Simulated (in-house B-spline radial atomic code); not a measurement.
# Np¹⁰⁺: excited configurations in jj coupling

Wanted: excitation energies of Np¹⁰⁺ as differences of total energies (ΔSCF).

The numbers are computed with in-house B-spline radial atomic code version 1 (Dirac-Hartree-Fock, average of configuration, Fermi nucleus, basis-set limit), except any that are marked as measured or tabulated.

### Step 1. What is computed

* element: neptunium (Z = 93)
* charge: +10
* electrons: 83
* configuration: 1s2 2s2 2p6 3s2 3p6 3d10 4s2 4p6 4d10 4f14 5s2 5p6 5d10 5f-1 6s2 6p-2
* Hamiltonian: Dirac-Coulomb
* nucleus: Fermi, rms radius 5.744 fm

In configurations, a minus sign after the shell means j = l − 1/2 and a plus sign j = l + 1/2; the count of electrons follows.

Settings of the run:

```ini
Z = 93
electrons = 83.0
configuration = 1s2 2s2 2p6 3s2 3p6 3d10 4s2 4p6 4d10 4f14 5s2 5p6 5d10 5f-1 6s2 6p-2
hamiltonian = dirac
method = hf
spin_polarised = False
nucleus = fermi
rms_radius = 5.743554869145866
mass_number = 237
atomic_mass = 237.04817164
speed_of_light = 137.035999084
```

This reference run was done before. Its total energy is -28824.159945 hartree, and its levels are (the highest eight at most):

```tsv
orbital	occupation	energy (eV)	<r> (bohr)
5s1/2	2	-501.86	0.6546
5p1/2	2	-432.87	0.6789
5p3/2	4	-370.82	0.7523
5d3/2	4	-265.50	0.8292
5d5/2	6	-254.30	0.8506
6s1/2	2	-184.06	1.320
6p1/2	2	-161.29	1.411
5f5/2	1	-145.63	1.084
```

### Step 2. Configuration 1s2 2s2 2p6 3s2 3p6 3d10 4s2 4p6 4d10 4f14 5s2 5p6 5d10 5f-1 6s2 6p-1 8f+1

The settings differ from step 1 so:

```diff
@@ -2,3 +2,3 @@
 electrons = 83.0
-configuration = 1s2 2s2 2p6 3s2 3p6 3d10 4s2 4p6 4d10 4f14 5s2 5p6 5d10 5f-1 6s2 6p-2
+configuration = 1s2 2s2 2p6 3s2 3p6 3d10 4s2 4p6 4d10 4f14 5s2 5p6 5d10 5f-1 6s2 6p-1 8f+1
 hamiltonian = dirac
```

From the run's result record (rounded, not every field):

```text
status: converged
iterations: 9
energy [hartree]: {"total": -28819.6147855, "kinetic": 35433.6725216, "nuclear": -74028.2471902, "coulomb": 10243.7321568, "exact_exchange": -468.77227373}
breit [hartree]: {"gaunt": 43.71055, "retardation": -4.602352, "frequency_dependence": -1.057464}
qed [hartree]: {"self_energy": 35.51258, "uehling": -9.00643, "wichmann_kroll": 0.4853562}
total_with_corrections [hartree]: -28754.534756
orbitals [hartree, bohr; first row names the columns]:
  - ["name", "occ", "eps", "<r>"]
  - ["1s1/2", 2.0, -4398.9782, 0.01344]
  - ["2s1/2", 2.0, -836.8041, 0.055592]
  - ["2p1/2", 2.0, -806.43828, 0.045007]
  - ["2p3/2", 4.0, -657.83768, 0.055334]
  - ["3s1/2", 2.0, -219.57269, 0.14467]
  - ["3p1/2", 2.0, -205.79003, 0.13596]
  - ["3p3/2", 4.0, -171.09548, 0.15445]
  - ["3d3/2", 4.0, -149.43978, 0.13331]
  - ["3d5/2", 6.0, -142.4878, 0.13876]
  - ["4s1/2", 2.0, -62.378121, 0.31417]
  - ["4p1/2", 2.0, -56.103853, 0.31252]
  - ["4p3/2", 4.0, -46.879713, 0.34781]
  - ["4d3/2", 4.0, -36.873373, 0.34424]
  - ["4d5/2", 6.0, -35.166615, 0.35492]
  - ["4f5/2", 6.0, -21.967836, 0.34359]
  - ["4f7/2", 8.0, -21.512241, 0.3489]
  - ["5s1/2", 2.0, -18.909712, 0.6543]
  - ["5p1/2", 2.0, -16.360185, 0.67963]
  - ["5p3/2", 4.0, -14.091103, 0.751]
  - ["5d3/2", 4.0, -10.205474, 0.82511]
  - ["5d5/2", 6.0, -9.8006886, 0.84759]
  - ["5f5/2", 1.0, -5.7722381, 1.0667]
  - ["6s1/2", 2.0, -7.097751, 1.3067]
  - ["6p1/2", 1.0, -6.3220085, 1.3912]
  - ["8f7/2", 1.0, -1.3687648, 5.526]
sum_r [bohr^k]: {"-1": 796.1602, "1": 38.65329, "2": 58.80827}
energy_minus_base [hartree]: 4.54515993
energy_minus_base_with_corrections [hartree]: 4.53518005
```

Wall time 2.6 s (1 thread, shared host).

energy_minus_base is the energy less that of the reference run.

### Step 3. 1s2 2s2 2p6 3s2 3p6 3d10 4s2 4p6 4d10 4f14 5s2 5p6 5d-3 5d+6 5f-1 6s2 6p-2 7s1

Settings of the run:

```ini
Z = 93
electrons = 83.0
configuration = 1s2 2s2 2p6 3s2 3p6 3d10 4s2 4p6 4d10 4f14 5s2 5p6 5d-3 5d+6 5f-1 6s2 6p-2 7s1
hamiltonian = dirac
method = hf
spin_polarised = False
nucleus = fermi
rms_radius = 5.743554869145866
mass_number = 237
atomic_mass = 237.04817164
speed_of_light = 137.035999084
```

Main fields:

```text
status: converged
iterations: 9
energy [hartree]: {"total": -28818.1259065, "kinetic": 35434.8272206, "nuclear": -74022.7975423, "coulomb": 10237.7154623, "exact_exchange": -467.871047105}
breit [hartree]: {"gaunt": 43.71616, "retardation": -4.602879, "frequency_dependence": -1.057344}
qed [hartree]: {"self_energy": 35.51932, "uehling": -9.008092, "wichmann_kroll": 0.4854472}
total_with_corrections [hartree]: -28753.0355113
orbitals [hartree, bohr; first row names the columns]:
  - ["name", "occ", "eps", "<r>"]
  - ["1s1/2", 2.0, -4399.0701, 0.01344]
  - ["2s1/2", 2.0, -836.92642, 0.055592]
  - ["2p1/2", 2.0, -806.5544, 0.045007]
  - ["2p3/2", 4.0, -657.96146, 0.055334]
  - ["3s1/2", 2.0, -219.68445, 0.14466]
  - ["3p1/2", 2.0, -205.90449, 0.13595]
  - ["3p3/2", 4.0, -171.20418, 0.15445]
  - ["3d3/2", 4.0, -149.54306, 0.13331]
  - ["3d5/2", 6.0, -142.60075, 0.13875]
  - ["4s1/2", 2.0, -62.472288, 0.31412]
  - ["4p1/2", 2.0, -56.194057, 0.31246]
  - ["4p3/2", 4.0, -46.969356, 0.34774]
  - ["4d3/2", 4.0, -36.94392, 0.3446]
  - ["4d5/2", 6.0, -35.256188, 0.35479]
  - ["4f5/2", 6.0, -22.050103, 0.34325]
  - ["4f7/2", 8.0, -21.600433, 0.34866]
  - ["5s1/2", 2.0, -18.932942, 0.65205]
  - ["5p1/2", 2.0, -16.31942, 0.6753]
  - ["5p3/2", 4.0, -14.090589, 0.74804]
  - ["5d3/2", 3.0, -10.195449, 0.82075]
  - ["5d5/2", 6.0, -9.7854451, 0.84173]
  - ["5f5/2", 1.0, -5.6706213, 1.0567]
  - ["6s1/2", 2.0, -7.0500709, 1.2963]
  - ["6p1/2", 2.0, -6.1735822, 1.3855]
  - ["7s1/2", 1.0, -3.6513934, 2.3273]
sum_r [bohr^k]: {"-1": 796.1016, "1": 35.90128, "2": 31.59356}
energy_minus_base [hartree]: 6.03403886
energy_minus_base_with_corrections [hartree]: 6.03442479
```

Wall time 3.1 s (1 thread, shared host).

### Step 4. Configuration 1s2 2s2 2p6 3s2 3p6 3d10 4s2 4p6 4d10 4f14 5s2 5p6 5d10 6s2 6p-2 9g-1

Settings of the run:

```ini
Z = 93
electrons = 83.0
configuration = 1s2 2s2 2p6 3s2 3p6 3d10 4s2 4p6 4d10 4f14 5s2 5p6 5d10 6s2 6p-2 9g-1
hamiltonian = dirac
method = hf
spin_polarised = False
nucleus = fermi
rms_radius = 5.743554869145866
mass_number = 237
atomic_mass = 237.04817164
speed_of_light = 137.035999084
```

Main fields:

```text
status: converged
iterations: 9
energy [hartree]: {"total": -28819.6438251, "kinetic": 35436.0218243, "nuclear": -74011.4043128, "coulomb": 10224.9615095, "exact_exchange": -469.22284611}
breit [hartree]: {"gaunt": 43.72471, "retardation": -4.603978, "frequency_dependence": -1.057245}
qed [hartree]: {"self_energy": 35.51495, "uehling": -9.006995, "wichmann_kroll": 0.485391}
total_with_corrections [hartree]: -28754.5492095
orbitals [hartree, bohr; first row names the columns]:
  - ["name", "occ", "eps", "<r>"]
  - ["1s1/2", 2.0, -4399.1755, 0.01344]
  - ["2s1/2", 2.0, -837.0393, 0.055593]
  - ["2p1/2", 2.0, -806.67117, 0.045008]
  - ["2p3/2", 4.0, -658.07233, 0.055336]
  - ["3s1/2", 2.0, -219.83436, 0.14467]
  - ["3p1/2", 2.0, -206.05207, 0.13596]
  - ["3p3/2", 4.0, -171.35711, 0.15445]
  - ["3d3/2", 4.0, -149.6933, 0.13331]
  - ["3d5/2", 6.0, -142.74944, 0.13876]
  - ["4s1/2", 2.0, -62.631968, 0.31414]
  - ["4p1/2", 2.0, -56.362891, 0.31244]
  - ["4p3/2", 4.0, -47.129837, 0.34778]
  - ["4d3/2", 4.0, -37.123012, 0.3442]
  - ["4d5/2", 6.0, -35.416151, 0.35486]
  - ["4f5/2", 6.0, -22.209022, 0.34355]
  - ["4f7/2", 8.0, -21.76413, 0.34877]
  - ["5s1/2", 2.0, -19.14397, 0.65328]
  - ["5p1/2", 2.0, -16.589983, 0.67672]
  - ["5p3/2", 4.0, -14.310238, 0.74949]
  - ["5d3/2", 4.0, -10.375926, 0.82274]
  - ["5d5/2", 6.0, -10.006777, 0.84436]
  - ["6s1/2", 2.0, -7.297482, 1.2991]
  - ["6p1/2", 2.0, -6.42899, 1.3846]
  - ["9g7/2", 1.0, -0.80135045, 9.2989]
sum_r [bohr^k]: {"-1": 795.9791, "1": 42.67729, "2": 123.581}
energy_minus_base [hartree]: 4.51612029
energy_minus_base_with_corrections [hartree]: 4.52072657
```

It took 2.8 s on 1 thread, shared host.

### Step 5. Configuration 1s2 2s2 2p6 3s2 3p6 3d10 4s2 4p6 4d10 4f14 5s2 5p6 5d10 5f-1 6s2 6p+2

The settings differ from step 4 so:

```diff
@@ -2,3 +2,3 @@
 electrons = 83.0
-configuration = 1s2 2s2 2p6 3s2 3p6 3d10 4s2 4p6 4d10 4f14 5s2 5p6 5d10 6s2 6p-2 9g-1
+configuration = 1s2 2s2 2p6 3s2 3p6 3d10 4s2 4p6 4d10 4f14 5s2 5p6 5d10 5f-1 6s2 6p+2
 hamiltonian = dirac
```

Main fields:

```text
status: converged
iterations: 9
energy [hartree]: {"total": -28823.0805861, "kinetic": 35435.5741102, "nuclear": -74065.528999, "coulomb": 10276.0657798, "exact_exchange": -469.191477095}
breit [hartree]: {"gaunt": 43.71112, "retardation": -4.603483, "frequency_dependence": -1.059253}
qed [hartree]: {"self_energy": 35.51269, "uehling": -9.005814, "wichmann_kroll": 0.485321}
total_with_corrections [hartree]: -28758.0022071
orbitals [hartree, bohr; first row names the columns]:
  - ["name", "occ", "eps", "<r>"]
  - ["1s1/2", 2.0, -4398.569, 0.01344]
  - ["2s1/2", 2.0, -836.39572, 0.055592]
  - ["2p1/2", 2.0, -806.022, 0.045008]
  - ["2p3/2", 4.0, -657.43233, 0.055334]
  - ["3s1/2", 2.0, -219.17314, 0.14467]
  - ["3p1/2", 2.0, -205.38318, 0.13597]
  - ["3p3/2", 4.0, -170.69962, 0.15445]
  - ["3d3/2", 4.0, -149.03714, 0.13331]
  - ["3d5/2", 6.0, -142.08743, 0.13876]
  - ["4s1/2", 2.0, -61.985772, 0.31416]
  - ["4p1/2", 2.0, -55.700708, 0.31258]
  - ["4p3/2", 4.0, -46.492783, 0.34777]
  - ["4d3/2", 4.0, -36.476555, 0.34427]
  - ["4d5/2", 6.0, -34.774599, 0.35496]
  - ["4f5/2", 6.0, -21.57219, 0.34365]
  - ["4f7/2", 8.0, -21.118664, 0.34898]
  - ["5s1/2", 2.0, -18.535387, 0.65428]
  - ["5p1/2", 2.0, -15.963704, 0.68035]
  - ["5p3/2", 4.0, -13.72874, 0.75092]
  - ["5d3/2", 4.0, -9.8224748, 0.82508]
  - ["5d5/2", 6.0, -9.4337586, 0.85028]
  - ["5f5/2", 1.0, -5.4019117, 1.0742]
  - ["6s1/2", 2.0, -6.7978859, 1.3207]
  - ["6p3/2", 2.0, -5.4178641, 1.5379]
sum_r [bohr^k]: {"-1": 796.561, "1": 34.86581, "2": 27.73202}
energy_minus_base [hartree]: 1.07935932
energy_minus_base_with_corrections [hartree]: 1.06772902
```

Run time: 3.3 s. Hardware: 1 thread, shared host.

### Step 6. 1s2 2s2 2p6 3s2 3p6 3d10 4s2 4p6 4d10 4f14 5s2 5p6 5d10 5f+1 6s2 6p-2

The settings differ from step 5 so:

```diff
@@ -2,3 +2,3 @@
 electrons = 83.0
-configuration = 1s2 2s2 2p6 3s2 3p6 3d10 4s2 4p6 4d10 4f14 5s2 5p6 5d10 5f-1 6s2 6p+2
+configuration = 1s2 2s2 2p6 3s2 3p6 3d10 4s2 4p6 4d10 4f14 5s2 5p6 5d10 5f+1 6s2 6p-2
 hamiltonian = dirac
```

Main fields:

```text
status: converged
iterations: 10
energy [hartree]: {"total": -28824.0929314, "kinetic": 35439.6599881, "nuclear": -74077.4466755, "coulomb": 10283.3940701, "exact_exchange": -469.700314014}
breit [hartree]: {"gaunt": 43.71942, "retardation": -4.603442, "frequency_dependence": -1.057165}
qed [hartree]: {"self_energy": 35.51324, "uehling": -9.006619, "wichmann_kroll": 0.4853709}
total_with_corrections [hartree]: -28759.0043494
orbitals [hartree, bohr; first row names the columns]:
  - ["name", "occ", "eps", "<r>"]
  - ["1s1/2", 2.0, -4398.4579, 0.01344]
  - ["2s1/2", 2.0, -836.30568, 0.055593]
  - ["2p1/2", 2.0, -805.94085, 0.045007]
  - ["2p3/2", 4.0, -657.3389, 0.055335]
  - ["3s1/2", 2.0, -219.08579, 0.14467]
  - ["3p1/2", 2.0, -205.30231, 0.13596]
  - ["3p3/2", 4.0, -170.61123, 0.15446]
  - ["3d3/2", 4.0, -148.94365, 0.13331]
  - ["3d5/2", 6.0, -142.00611, 0.13876]
  - ["4s1/2", 2.0, -61.897999, 0.31419]
  - ["4p1/2", 2.0, -55.627882, 0.3125]
  - ["4p3/2", 4.0, -46.400824, 0.34785]
  - ["4d3/2", 4.0, -36.392033, 0.3443]
  - ["4d5/2", 6.0, -34.688786, 0.35498]
  - ["4f5/2", 6.0, -21.475974, 0.34376]
  - ["4f7/2", 8.0, -21.041708, 0.34894]
  - ["5s1/2", 2.0, -18.448549, 0.65461]
  - ["5p1/2", 2.0, -15.893304, 0.67838]
  - ["5p3/2", 4.0, -13.644245, 0.75241]
  - ["5d3/2", 4.0, -9.71004, 0.82814]
  - ["5d5/2", 6.0, -9.3843983, 0.851]
  - ["5f7/2", 1.0, -5.284663, 1.0933]
  - ["6s1/2", 2.0, -6.7662574, 1.3198]
  - ["6p1/2", 2.0, -5.9162203, 1.4124]
sum_r [bohr^k]: {"-1": 796.6892, "1": 34.65221, "2": 27.00187}
energy_minus_base [hartree]: 0.0670139637
energy_minus_base_with_corrections [hartree]: 0.065586649
```

It took 3.3 s on 1 thread, shared host.

### Step 7. The excitation energies

| net move | configuration | energy above the reference (eV) | with Breit, QED, recoil (eV) | largest <r> (bohr) |
| --- | --- | --- | --- | --- |
| 5f5/2 → 5f7/2 | 1s2 2s2 2p6 3s2 3p6 3d10 4s2 4p6 4d10 4f14 5s2 5p6 5d10 5f+1 6s2 6p-2 | 1.824 | 1.785 | 1.41 |
| 2×6p1/2 → 2×6p3/2 | 1s2 2s2 2p6 3s2 3p6 3d10 4s2 4p6 4d10 4f14 5s2 5p6 5d10 5f-1 6s2 6p+2 | 29.371 | 29.054 | 1.54 |
| 5f5/2 → 9g7/2 | 1s2 2s2 2p6 3s2 3p6 3d10 4s2 4p6 4d10 4f14 5s2 5p6 5d10 6s2 6p-2 9g-1 | 122.89 | 123.02 | 9.30 |
| 6p1/2 → 8f7/2 | 1s2 2s2 2p6 3s2 3p6 3d10 4s2 4p6 4d10 4f14 5s2 5p6 5d10 5f-1 6s2 6p-1 8f+1 | 123.68 | 123.41 | 5.53 |
| 5d3/2 → 7s | 1s2 2s2 2p6 3s2 3p6 3d10 4s2 4p6 4d10 4f14 5s2 5p6 5d-3 5d+6 5f-1 6s2 6p-2 7s1 | 164.19 | 164.21 | 2.33 |

**Reading.** At the bottom stands 5f5/2 → 5f7/2 (1.824 eV), at the top 5d3/2 → 7s (164.19 eV). Koopmans' estimate of the ionisation threshold is 145.63 eV; 1 configuration exceeds it by over 2 % and could autoionise. These are averages over configurations, without correlation, not spectroscopic levels.
